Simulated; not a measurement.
# MoSe: magnetic order and moments

The task, for MoSe: relax the cell, then find which magnetic order is lowest, then follow the energy without spin against volume.

Method: DFT PBEsol, scalar-relativistic, plane waves, PAW.

### 1 The structure to begin with

Symmetry: F-43m, No. 216, cubic system. Conventional cell: a = 5.418 Å, b = 5.418 Å, c = 5.418 Å, α = 90.00°, β = 90.00°, γ = 90.00°. Around Mo (site symmetry -43m) lie 4 Se at 2.35 Å. Se (site symmetry -43m) has 4 Mo at 2.35 Å as nearest neighbours.

Structure file:

```xyz
2
Lattice="0.0000 2.7088 2.7088 2.7088 0.0000 2.7088 2.7088 2.7088 0.0000" Properties=species:S:1:pos:R:3 pbc="T T T"
Mo    0.0000    0.0000    0.0000
Se    1.3544    1.3544    1.3544
```

This is a hypothetical structure, made by putting the elements on a prototype's sites.

### 2 A first look at the start

input.yaml reads:

```yaml
crystal:
  lattice:
    - [0.0, 2.7087542727, 2.7087542727]
    - [2.7087542727, 0.0, 2.7087542727]
    - [2.7087542727, 2.7087542727, 0.0]
  atoms:
    - { symbol: Mo, position: [0.0, 0.0, 0.0], spin: 2.0 }
    - { symbol: Se, position: [0.25, 0.25, 0.25] }
basis:
  ecutwfc: 420
kpoints:
  mp_grid: { grid: [6, 6, 6] }
hamiltonian:
  xc: pbesol
scf:
  occupations: { method: gaussian, width: 0.1 }
  lower_state_search: "off"
output:
  forces: true
  stress: true
  eigenvalues: true
  populations: true
magnetization:
  spin_polarized: true
```

Launch:

```bash
> dft run input.yaml --threads 1 --pin off --max-ram 2560MiB --backend cpu --events-out ev --progress --plain --runs-dir out
```

What it wrote, cut to the lines that bear on the results:

```text
Warning: RAYON_NUM_THREADS=1 ignored (pool sized by the plan → 1); use --threads N
[...]
Pseudopotentials: kind: paw
Pseudopotential: Mo, paw, valence charge 14, recommended cutoff 420 eV (normal), Mo.paw
Pseudopotential: Se, paw, valence charge 16, recommended cutoff 420 eV (normal), Se.paw
Functional definition: PBEsol
[...]
Crystal: 2 atoms, lattice volume = 39.750 Å³
Basis set: ecut = 420 eV, 749 PW (Γ), exchange–correlation on 54×54×54 points (8 copies of the dense FFT grid, shifted against one another)
Bands: 20, of which v1, the nominal top of the filled ones, is band 15 counted from 1 (14 counted from 0)
Symmetry: 24 space group operations
Space group: F-43m (ITA 216), of the structure as read, at distance tolerance 3.4e-5 Å
[...]
--- Forces (eV/Å), atoms counted from 1 ---
  atom   1  Mo     0.00000000    -0.00000000     0.00000000
  atom   2  Se    -0.00000000     0.00000000     0.00000000
[...]
--- Stress (GPa, compression-positive) ---
       13.256169      -0.000000       0.000000
       -0.000000      13.256169      -0.000000
        0.000000      -0.000000      13.256169
  P = ⅓ Tr σ = 13.2562 GPa (132.562 kbar)
--- Band table (eV; the first three rows and the last of 32) ---
  k-point 0 ↑: bands = ["-46.8433", "-35.0194", "-35.0194", "-35.0194", "-34.9997", "-34.9997", "-21.0677", "-21.0677", "-21.0677", "-1.5137", "8.3738", "8.3738", "8.3738", "13.0338", "13.0338", "15.3201", "18.7466", "18.7466", "18.7466", "22.1626"]
[...]
--- Löwdin populations: 2 sites ---
  site symbol       q [e]    m [muB]
     0     Mo     14.0864     0.3383
     1     Se     15.7587    -0.0081
  spilling = 0.005162 (of n_electrons = 30.000000)
```

Wall time 13 s (1 thread of Intel Xeon at 2.50GHz (Skylake/Cascade Lake), shared host); peak memory 0.34 GiB.

By site:

```csv
atom,moment in the atom's sphere (μB),Löwdin electrons
Mo1,0.22,14.09
Se2,0.00,15.76
```

The Löwdin counts miss 0.15 of the 30 electrons, which the atomic orbitals do not span, so they are no charges.

The probe gives pressure 13.3 GPa, largest force 0.00 eV/Å, gap on this mesh none (metal). Stress or forces are large, so a loose relaxation on a coarse mesh comes first.

(Continued in part 2 of 4.)
